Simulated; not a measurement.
**SrNiO2: a trial structure relaxed**

Aim: relax SrNiO2 from this start, layered alpha-NaFeO2 type (R-3m, No. 166), and see where it ends.


Computed with an electronic-structure code (DFT PBE, scalar-relativistic, plane waves, PAW, unless a step's input says otherwise).

### Step 1. The system as given

Symmetry: R-3m, No. 166, trigonal system. Conventional cell: a = 3.341 Å, b = 3.341 Å, c = 17.638 Å, α = 90.00°, β = 90.00°, γ = 120.00°. Sr (site symmetry -3m) has 6 O at 2.75 Å in its first shell of neighbours. Ni (site symmetry -3m) has 6 O at 2.16 Å in its first shell of neighbours. O (site symmetry 3m) has 3 Ni at 2.16 Å and 3 Sr at 2.75 Å in its first shell of neighbours.

As a file:

```cif
data_structure
_symmetry_space_group_name_H-M 'P 1'
_symmetry_Int_Tables_number 1
_cell_length_a 6.1877
_cell_length_b 6.1877
_cell_length_c 6.1877
_cell_angle_alpha 31.330
_cell_angle_beta 31.330
_cell_angle_gamma 31.330
_cell_volume 56.85
loop_
_atom_site_label
_atom_site_type_symbol
_atom_site_fract_x
_atom_site_fract_y
_atom_site_fract_z
_atom_site_occupancy
Sr1 Sr 0.00000 0.00000 0.00000 1
Ni1 Ni 0.50000 0.50000 0.50000 1
O1 O 0.22200 0.22200 0.22200 1
O2 O 0.77800 0.77800 0.77800 1
```

### Step 2. Quick check of gap, pressure and forces

File input.yaml:

```yaml
crystal:
  lattice:
    - [1.670743939, 0.9646044629, 5.8792211484]
    - [-1.670743939, 0.9646044629, 5.8792211484]
    - [0.0, -1.9292089259, 5.8792211484]
  atoms:
    - { symbol: Sr, position: [0.0, 0.0, 0.0] }
    - { symbol: Ni, position: [0.5, 0.5, 0.5], spin: 2.0 }
    - { symbol: O, position: [0.222, 0.222, 0.222] }
    - { symbol: O, position: [0.778, 0.778, 0.778] }
basis:
  ecutwfc: 420
kpoints:
  mp_grid: { grid: [6, 6, 6] }
hamiltonian:
  xc: pbe
scf:
  occupations: { method: gaussian, width: 0.1 }
  lower_state_search: "off"
output:
  forces: true
  stress: true
  eigenvalues: true
  populations: true
magnetization:
  spin_polarized: true
```

Started as:

```
dft run input.yaml --threads 1 --pin off --max-ram 2560MiB --backend cpu --events-out ev --progress --plain --runs-dir out
```

The log of the run, cut to the lines that bear on the results:

```text
Warning: RAYON_NUM_THREADS=1 ignored (pool sized by the plan → 1); use --threads N
[...]
Pseudopotentials: kind: paw
Pseudopotential: Sr, paw, valence charge 10, recommended cutoff 420 eV (normal), Sr.paw
Pseudopotential: Ni, paw, valence charge 18, recommended cutoff 420 eV (normal), Ni.paw
Pseudopotential: O, paw, valence charge 6, recommended cutoff 420 eV (normal), O.paw
Functional definition: PBE
[...]
Crystal: 4 atoms, lattice volume = 56.850 Å³
Basis set: ecut = 420 eV, 1117 PW (Γ), FFT grids on a1−a3, a2−a3, a3, exchange–correlation on 48×48×90 points (8 copies of the dense FFT grid, shifted against one another)
Bands: 26, of which v1, the nominal top of the filled ones, is band 20 counted from 1 (19 counted from 0)
[...]
Fermi energy:    10.369050 eV
[...]
--- Forces (eV/Å), atoms counted from 1 ---
  atom   1  Sr     0.00000000     0.00000000     0.00000000
  atom   2  Ni     0.00000000     0.00000000     0.00000000
  atom   3  O      0.00000000    -0.00000000     2.25358872
  atom   4  O      0.00000000     0.00000000    -2.25358872
[...]
--- Stress (GPa, compression-positive) ---
       -1.837306       0.000000      -0.000000
        0.000000      -1.837306       0.000000
       -0.000000       0.000000     -26.139882
  P = ⅓ Tr σ = -9.9382 GPa (-99.382 kbar)
--- Band table (eV; the first three rows and the last of 64) ---
[... band rows left out ...]
[...]
--- Löwdin populations: 4 sites ---
  site symbol       q [e]    m [muB]
     0     Sr      8.4009     0.0105
     1     Ni     16.9530     1.4867
     2      O      7.0639     0.2569
     3      O      7.0639     0.2569
  spilling = 0.012957 (of n_electrons = 40.000000)
```

Wall time 10 s (1 thread of Arm Neoverse V2, shared host); peak memory 0.37 GiB.

Site by site:

| atom | moment in the atom's sphere (μB) | Löwdin electrons |
| --- | --- | --- |
| Sr1 | 0.00 | 8.40 |
| Ni2 | 1.53 | 16.95 |
| O3 | 0.21 | 7.06 |
| O4 | 0.21 | 7.06 |

The Löwdin counts miss 0.52 of the 40 electrons, which the atomic orbitals do not span, so they are no charges.

From the probe: pressure -9.9 GPa, largest force 2.25 eV/Å, gap on this mesh 0.09 eV. Stress or forces are large, so a loose relaxation on a coarse mesh comes first.

### Step 3. Rough relaxation on the coarse mesh

input.yaml: that of step 2 with these lines changed.

```diff
@@ -7,5 +7,5 @@
     - { symbol: Sr, position: [0.0, 0.0, 0.0] }
-    - { symbol: Ni, position: [0.5, 0.5, 0.5], spin: 2.0 }
-    - { symbol: O, position: [0.222, 0.222, 0.222] }
-    - { symbol: O, position: [0.778, 0.778, 0.778] }
+    - { symbol: Ni, position: [0.5, 0.5, 0.5], spin: 1.69 }
+    - { symbol: O, position: [0.222, 0.222, 0.222], spin: 0.23 }
+    - { symbol: O, position: [0.778, 0.778, 0.778], spin: 0.23 }
 basis:
@@ -26 +26,6 @@
   spin_polarized: true
+relax:
+  adjacent_minimum: "off"
+  f_tol: 0.04
+  max_steps: 70
+  cell: { stress_tol: 0.4 }
```

Started as:

```
dft run input.yaml --threads 1 --pin off --max-ram 2560MiB --backend cpu --events-out ev --progress --plain --runs-dir out
```

The log of the run:

```text
Warning: RAYON_NUM_THREADS=1 ignored (pool sized by the plan → 1); use --threads N
basis.fft_grid_basis auto: the FFT boxes are laid along the combinations [[1, 0, -1], [0, 1, -1], [0, 0, 1]] of the cell's own vectors, 3.341, 3.341 and 6.188 Å long. The dense box has 24×24×45 points. Along the cell's own vectors, as sized, it would have 45×45×45, 3.52 times as many. Of the 12 symmetry operations that the crystal satisfies within crystal.symmetry.tolerance (time reversal apart; of a slab, those that keep its plane) the dense box along the cell's own vectors carries 12, and the one as laid loses 8 of those. basis.fft_grid_basis: typed keeps the cell's own vectors: state it where this run's energies or levels are differenced outside the engine with another run's, or held beside a run that keeps those vectors.
Engine: dft, aarch64-unknown-linux-gnu
[... 5 set-up lines as earlier in the session ...]
  parameter kappa = 0.804
  parameter beta = 0.06672455060314922
  exchange = pbe_x(kappa = kappa, mu = beta*pi^2/3)
  correlation = pbe_c(beta = beta)
Crystal: 4 atoms, lattice volume = 56.850 Å³
Basis set: ecut = 420 eV, 1117 PW (Γ), FFT grids on a1−a3, a2−a3, a3, exchange–correlation on 48×48×90 points (8 copies of the dense FFT grid, shifted against one another)
Bands: 26, of which v1, the nominal top of the filled ones, is band 20 counted from 1 (19 counted from 0)
Symmetry: 12 space group operations
Space group: R-3m (ITA 166), of the structure as read, at distance tolerance 3.8e-5 Å
Magnetic group: BNS 166.97 (UNI 1327), of the structure as read, at distance tolerance 3.8e-5 Å
k-points: 32 of 216
Non-local potential: Sr, projectors of the file, l = 0: 3, l = 1: 2, l = 2: 2
Non-local potential: Ni, projectors of the file, l = 0: 3, l = 1: 2, l = 2: 3, l = 3: 1
Non-local potential: O, projectors of the file, l = 0: 2, l = 1: 2, l = 2: 1
PAW form: soft (Blöchl's): semilocal exchange-correlation on the pseudo side does not see the compensation charge
PAW one-centre angular grid: Sr, 110 points (default); XC on 64 Gauss nodes
PAW one-centre angular grid: Ni, 590 points (default); XC on 64 Gauss nodes
PAW one-centre angular grid: O, 110 points (default); XC on 64 Gauss nodes
Initial density: superposition of atomic densities (chi_scale 0.1, normalization cell, long waves kept (reshape's long-wave potential 0.23 eV rms))
Starting moments: Σ|m| = 2.15 μB on 3 of 4 sites
Initial wavefunctions: pseudopotential atomic-orbital guess
Functional: x = pbe(κ = 0.804, μ = 0.2195149727645171), c = pbe(β = 0.06672455060314922)
SCF iter   1: F=—  HF=-10523.745931 eV  |F-HF|=—  |Δ(HF+E_count)|=         —  Δρ=1.77e-1 (↑1.05e-1 ↓1.77e-1)  dr2=4.57e1  dr2_m=2.38e0  M=0.787 μB ∫|m|=0.851 μB  β_m=0.30  ethr=3.10e-3  ⟨swp⟩=7.5  Hψ=9112  notcnv=0
preconditioner: auto → Kerker (q_TF=auto, 2.573 Å⁻¹)  [metal: Δε(μ)=0.018 eV  Ē_g=10.621 eV  σ=0.100 eV  W_gap=0.10  n_scr=16 (ndim 8)  ℏωp=27.0 eV  f_vac=0.000  D(μ)=2.93/eV (n_scr^D=28)]
spin=Collinear: Kerker preconditioning applied to the charge; magnetization (m = ρ↑ − ρ↓) channel mixes plain (no charge-response kernel on spin).
SCF iter   2: F=—  HF=-10520.930391 eV  |F-HF|=—  |Δ(HF+E_count)|=    2.82e0  Δρ=2.09e-1 (↑6.41e-2 ↓2.09e-1)  dr2=5.66e1  dr2_m=3.07e0  M=2.617 μB ∫|m|=2.635 μB  β_m=0.30  ethr=3.10e-3  ⟨swp⟩=3.3  Hψ=4103  notcnv=0  defer=65
SCF iter   3: F=—  HF=-10519.349346 eV  |F-HF|=—  |Δ(HF+E_count)|=    1.58e0  Δρ=6.80e-2 (↑3.58e-2 ↓6.80e-2)  dr2=4.24e0  dr2_m=2.71e-1  M=1.851 μB ∫|m|=1.883 μB  β_m=0.30  ethr=3.10e-3  ⟨swp⟩=2.9  Hψ=3866  notcnv=0  defer=57
SCF iter   4: F=—  HF=-10518.920904 eV  |F-HF|=—  |Δ(HF+E_count)|=   4.28e-1  Δρ=2.83e-2 (↑2.38e-2 ↓2.83e-2)  dr2=1.11e0  dr2_m=1.40e-1  M=1.974 μB ∫|m|=2.019 μB  β_m=1.00  ethr=3.10e-3  ⟨swp⟩=2.0  Hψ=2743  notcnv=0  defer=81
SCF iter   5: F=—  HF=-10518.758632 eV  |F-HF|=—  |Δ(HF+E_count)|=   1.62e-1  Δρ=2.46e-2 (↑1.16e-2 ↓2.46e-2)  dr2=7.49e-1  dr2_m=3.17e-2  M=1.973 μB ∫|m|=2.066 μB  β_m=0.30  ethr=2.78e-3  ⟨swp⟩=2.5  Hψ=2906  notcnv=0  defer=80
SCF iter   6: F=—  HF=-10518.755336 eV  |F-HF|=—  |Δ(HF+E_count)|=   3.30e-3  Δρ=5.77e-3 (↑4.96e-3 ↓5.77e-3)  dr2=4.38e-2  dr2_m=5.17e-3  M=1.991 μB ∫|m|=2.060 μB  β_m=0.30  ethr=1.87e-3  ⟨swp⟩=2.0  Hψ=2423  notcnv=0  defer=93
SCF iter   7: F=—  HF=-10518.794964 eV  |F-HF|=—  |Δ(HF+E_count)|=   3.96e-2  Δρ=4.51e-3 (↑4.51e-3 ↓3.67e-3)  dr2=1.02e-2  dr2_m=2.66e-3  M=1.996 μB ∫|m|=2.060 μB  β_m=1.00  ethr=1.10e-4  ⟨swp⟩=2.1  Hψ=2429  notcnv=0  defer=95
SCF iter   8: F=—  HF=-10518.805988 eV  |F-HF|=—  |Δ(HF+E_count)|=   1.10e-2  Δρ=1.15e-3 (↑1.04e-3 ↓1.15e-3)  dr2=1.85e-3  dr2_m=3.30e-5  M=1.997 μB ∫|m|=2.060 μB  β_m=0.30  ethr=2.55e-5  ⟨swp⟩=2.0  Hψ=2665  notcnv=0  defer=95
SCF iter   9: F=—  HF=-10518.818081 eV  |F-HF|=—  |Δ(HF+E_count)|=   1.21e-2  Δρ=5.93e-4 (↑4.88e-4 ↓5.93e-4)  dr2=2.42e-4  dr2_m=1.91e-5  M=1.997 μB ∫|m|=2.060 μB  β_m=0.30  ethr=4.62e-6  ⟨swp⟩=2.0  Hψ=2519  notcnv=0  defer=95
Mixer restart at iter 9: flushing history
spin-set hold released at iteration 9 (site moments contracting): the magnetisation degrees of freedom join the quasi-Newton model from the next iteration; the mixer history was flushed
SCF iter  10: F=—  HF=-10518.824280 eV  |F-HF|=—  |Δ(HF+E_count)|=   6.20e-3  Δρ=4.94e-4 (↑4.18e-4 ↓4.94e-4)  dr2=1.23e-4  dr2_m=1.67e-5  M=1.998 μB ∫|m|=2.060 μB  β_m=0.65  ethr=6.04e-7  ⟨swp⟩=2.0  Hψ=2853  notcnv=0  defer=95
SCF iter  11: F=—  HF=-10518.831218 eV  |F-HF|=—  |Δ(HF+E_count)|=   6.94e-3  Δρ=1.72e-3 (↑6.28e-4 ↓1.72e-3)  dr2=2.27e-3  dr2_m=1.79e-4  M=1.998 μB ∫|m|=2.060 μB  β_m=0.47  ethr=3.06e-7  ⟨swp⟩=2.0  Hψ=2929  notcnv=0  defer=95
SCF iter  12: F=—  HF=-10518.830898 eV  |F-HF|=—  |Δ(HF+E_count)|=   3.20e-4  Δρ=3.29e-4 (↑1.52e-4 ↓3.29e-4)  dr2=5.14e-5  dr2_m=2.17e-5  M=1.998 μB ∫|m|=2.059 μB  β_m=0.74  ethr=3.06e-7  ⟨swp⟩=2.0  Hψ=2853  notcnv=0  defer=95
SCF iter  13: F=—  HF=-10518.830922 eV  |F-HF|=—  |Δ(HF+E_count)|=   2.42e-5  Δρ=1.08e-4 (↑3.72e-5 ↓1.08e-4)  dr2=1.33e-5  dr2_m=9.95e-7  M=1.998 μB ∫|m|=2.059 μB  β_m=0.75  ethr=1.28e-7  ⟨swp⟩=1.7  Hψ=1877  notcnv=0  defer=95
SCF iter  14: F=—  HF=-10518.830922 eV  |F-HF|=—  |Δ(HF+E_count)|=   4.97e-7  Δρ=4.68e-5 (↑3.29e-5 ↓4.68e-5)  dr2=2.50e-6  dr2_m=2.42e-7  M=1.998 μB ∫|m|=2.058 μB  β_m=0.77  ethr=3.32e-8  ⟨swp⟩=2.0  Hψ=2203  notcnv=0  defer=95
SCF iter  15: F=—  HF=-10518.830923 eV  |F-HF|=—  |Δ(HF+E_count)|=   1.15e-7  Δρ=3.21e-5 (↑1.31e-5 ↓3.21e-5)  dr2=7.32e-7  dr2_m=6.50e-8  M=1.998 μB ∫|m|=2.058 μB  β_m=0.88  ethr=6.24e-9  ⟨swp⟩=2.1  Hψ=2031  notcnv=0  defer=95
SCF iter  16: F=-10518.830923 eV  HF=-10518.830923 eV  |F-HF|=2.93e-8  |Δ(HF+E_count)|=   8.10e-8  Δρ=7.03e-6 (↑3.16e-6 ↓7.03e-6)  dr2=5.82e-8  dr2_m=2.99e-9  M=1.998 μB ∫|m|=2.058 μB  ethr=2.50e-10  ⟨swp⟩=9.7  Hψ=8360  notcnv=0
SCF 1 converged in 16 iterations: F = -10518.830923 eV  dr2 = 5.82e-8
relax step   1: F+E_penalty+E_count = -10518.83092263 eV  Δ(F+E_penalty+E_count) = +0.000e0 eV  max|allowed force component| = 2.254e0 eV/Å  Δτ_max = 0.0000 Å  P = -9.939 GPa  Ω = 56.850 Å³  (16 SCF iters, dr2 threshold 1.00e-7 eV, accepted)
[... 20 lines left out ...]
relax step   2: F+E_penalty+E_count = -10519.63979260 eV  Δ(F+E_penalty+E_count) = -8.089e-1 eV  max|allowed force component| = 1.290e0 eV/Å  Δτ_max = 0.1190 Å  P = -5.871 GPa  Ω = 53.429 Å³  energy of the carried Pulay correction = +9.608e-3 eV  (10 SCF iters, dr2 threshold 4.00e-7 eV, accepted)
[... 13 lines left out ...]
relax step   3: F+E_penalty+E_count = -10519.96000901 eV  Δ(F+E_penalty+E_count) = -3.202e-1 eV  max|allowed force component| = 1.723e-1 eV/Å  Δτ_max = 0.0916 Å  P = +0.231 GPa  Ω = 50.758 Å³  energy of the carried Pulay correction = +1.753e-2 eV  (8 SCF iters, dr2 threshold 4.00e-7 eV, accepted)
[... 13 lines left out ...]
relax step   4: F+E_penalty+E_count = -10519.98268471 eV  Δ(F+E_penalty+E_count) = -2.268e-2 eV  max|allowed force component| = 2.296e-1 eV/Å  Δτ_max = 0.0178 Å  P = -0.111 GPa  Ω = 50.701 Å³  energy of the carried Pulay correction = +1.771e-2 eV  (8 SCF iters, dr2 threshold 4.00e-7 eV, accepted)
[... 12 lines left out ...]
relax step   5: F+E_penalty+E_count = -10519.99283787 eV  Δ(F+E_penalty+E_count) = -1.015e-2 eV  max|allowed force component| = 2.857e-2 eV/Å  Δτ_max = 0.0285 Å  P = +0.169 GPa  Ω = 50.779 Å³  energy of the carried Pulay correction = +1.747e-2 eV  (7 SCF iters, dr2 threshold 4.00e-7 eV, accepted)
[... 13 lines left out ...]
relax step   6: F+E_penalty+E_count = -10519.98636041 eV  Δ(F+E_penalty+E_count) = +6.477e-3 eV  max|allowed force component| = 2.841e-2 eV/Å  Δτ_max = 0.0000 Å  P = -0.052 GPa  Ω = 50.779 Å³  stress off target by 2.01e-1 GPa  SCF on the basis re-selected at this cell (its energy is not comparable with the rows above)  (7 SCF iters)
basis re-selected at this cell: Δ(F+E_penalty+E_count) = +6.477e-3 eV, ΔP = -0.221 GPa vs the last step (what re-selecting the basis moved, of the pressure what is left beyond the Pulay correction that the steps carried, after the strain that the cell walked since its last selection, with what the two solves' SCF thresholds leave and, on support functions, any second-order correction that the steps lacked; it is no measure of the basis error at this ecutwfc). The dense FFT grid was sized anew with the basis: this SCF ran on 24×24×40 points, the steps before it on 24×24×45, so part of this shift can come from that change (see relax.cell in the input reference). This SCF's stress stands 2.01e-1 GPa from its target on what of the cell is left free (relax.cell.stress_tol is 4.00e-1 GPa) and its largest allowed force component is 2.84e-2 eV/Å (relax.f_tol is 4.00e-2 eV/Å): within both
SCF converged after 7 iterations
Magnetization: 2.0000 μB (21.0000 up, 19.0000 down)
Absolute magnetization: 2.0720 μB (∫|ρ↑−ρ↓|, with the PAW one-centre terms)
Spin contamination: 0.0046 ħ² per cell (⟨S²⟩ above its minimum at these occupations)
Per-site moments (μB) at R_I (Å): [(0.009869142642699148, 1.0208337907868967), (1.5181138439427695, 0.912656604223504), (0.2258761949950475, 0.9126566042235045), (0.22587619499504766, 0.912656604223504)]
Free energy (F): -10519.986360 eV
Harris-Foulkes:  -10519.986360 eV  (|F-HF|=6.55e-11)
Internal energy: -10519.986360 eV  (E = F + TS)
E sigma→0 (E₀):  -10519.986360 eV
Fermi energy:    11.479553 eV
--- Per-component energies (eV) ---
  E_band       = -421.179115
  E_kinetic    = 873.843336
  E_local      = -5733.541035  (includes V_loc(G=0)·N_el)
  E_nonlocal   = 940.853295
  E_hartree    = 2299.132780
  E_xc         = -405.079607
  E_vxc        = -458.860260  (∫ρ·V_xc dr)
  E_paw        = -4643.306226  (= ΣΔE_a)
  E_vpaw       = -641.743916  (= ΣTr[D̂ρ^β])
  E_aug_tail   = 0.005229  (compensation charges beyond the density's cutoff)
  E_ewald      = -3851.894133
  E_smearing   = -0.000000  (= −TS)
  E_closure    = 0.000000  (closes the sum)
  Σ components = -10519.986360   (vs F -10519.986360, Δ=0.00e0)
--- Forces (eV/Å), atoms counted from 1 ---
  atom   1  Sr    -0.00000000     0.00000000     0.00000000
  atom   2  Ni    -0.00000000     0.00000000    -0.00000000
  atom   3  O     -0.00000000     0.00000000    -0.02841053
  atom   4  O      0.00000000    -0.00000000     0.02841053
  max |Σ_I F_I| component: 1.16e-18 eV/Å
--- Stress (GPa, compression-positive) ---
        0.022210       0.000000       0.000000
        0.000000       0.022210       0.000000
        0.000000       0.000000      -0.201378
  P = ⅓ Tr σ = -0.0523 GPa (-0.523 kbar)
--- Band table (eV; the first three rows and the last of 64) ---
  k-point 0 ↑: bands = ["-93.0063", "-53.4434", "-53.4434", "-53.2441", "-22.4809", "-7.0138", "-6.7191", "-3.9832", "-3.9832", "-3.1291", "6.1450", "6.5888", "6.5888", "9.1131", "9.1131", "9.1161", "9.1161", "9.6054", "9.6458", "10.4570", "10.4570", "13.2773", "16.1556", "17.1897", "17.3146", "17.3146"]
[... 3 lines left out ...]
--- Relaxed structure (5 steps of the walk, 5 accepted, 1 SCFs on fresh bases) ---
  F+E_penalty+E_count = -10519.98636041 eV   max|allowed force component| = 2.841e-2 eV/Å   (the final SCF, on the basis selected at the relaxed cell)
  cell:  # Å, volume = 50.7794 Å³
    - [1.6871178802648619, 0.9740579623109503, 5.1499815610788096]
    - [-1.6871178802648619, 0.9740579623109503, 5.1499815610788096]
    - [6.322110984239462e-33, -1.9481159246656978, 5.1499815610705255]
  atoms:
    - { symbol: Sr, position: [-3.4423676270237916e-19, -3.4423676270237916e-19, -3.4423676268691505e-19] }
    - { symbol: Ni, position: [0.5, 0.5, 0.5] }
    - { symbol: O, position: [0.23455111314312332, 0.23455111314312332, 0.23455111314312335] }
    - { symbol: O, position: [0.7654488868568767, 0.7654488868568767, 0.7654488868568765] }
--- Löwdin populations: 4 sites ---
  site symbol       q [e]    m [muB]
     0     Sr      8.3126     0.0098
     1     Ni     17.0085     1.4674
     2      O      7.1115     0.2688
     3      O      7.1115     0.2688
  spilling = 0.011396 (of n_electrons = 40.000000)
```

Wall time 43 s (1 thread of Arm Neoverse V2, shared host); peak memory 0.38 GiB.

Relaxation path:

| step | energy from step 1 (eV/cell) | largest force component (eV/Å) | pressure (GPa) | volume (Å³) |
| --- | --- | --- | --- | --- |
| 1 | 0.0000 | 2.2535 | -9.94 | 56.85 |
| 2 | -0.8089 | 1.2903 | -5.87 | 53.43 |
| 3 | -1.1291 | 0.1723 | 0.23 | 50.76 |
| 4 | -1.1518 | 0.2296 | -0.11 | 50.70 |
| 5 | -1.1619 | 0.0286 | 0.17 | 50.78 |
| 6 | -1.1554 | 0.0284 | -0.05 | 50.78 |

Step 1 is the start. Step 6 repeats the geometry before it on a plane-wave basis chosen anew for that cell, so its energy need not be comparable with the rows above.

Lengths and angles in the start's conventional setting:

|  | before | after | change |
| --- | --- | --- | --- |
| a (Å) | 3.341 | 3.374 | +1.0 % |
| b (Å) | 3.341 | 3.374 | +1.0 % |
| c (Å) | 17.638 | 15.450 | -12.4 % |
| volume (Å³/atom) | 14.21 | 12.69 | -10.7 % |
| shortest distance (Å) | 2.162 | 2.213 | +2.3 % |
| space group (0.01 Å) | R-3m | R-3m | same |

Forces and stress were held to the start's 12 operations: a distortion of lower symmetry was not tested.

By site:

| atom | moment in the atom's sphere (μB) | Löwdin electrons |
| --- | --- | --- |
| Sr1 | 0.01 | 8.31 |
| Ni2 | 1.52 | 17.01 |
| O3 | 0.23 | 7.11 |
| O4 | 0.23 | 7.11 |

The Löwdin counts miss 0.46 of the 40 electrons, which the atomic orbitals do not span, so they are no charges.

(Part 1 of 3 ends here.)
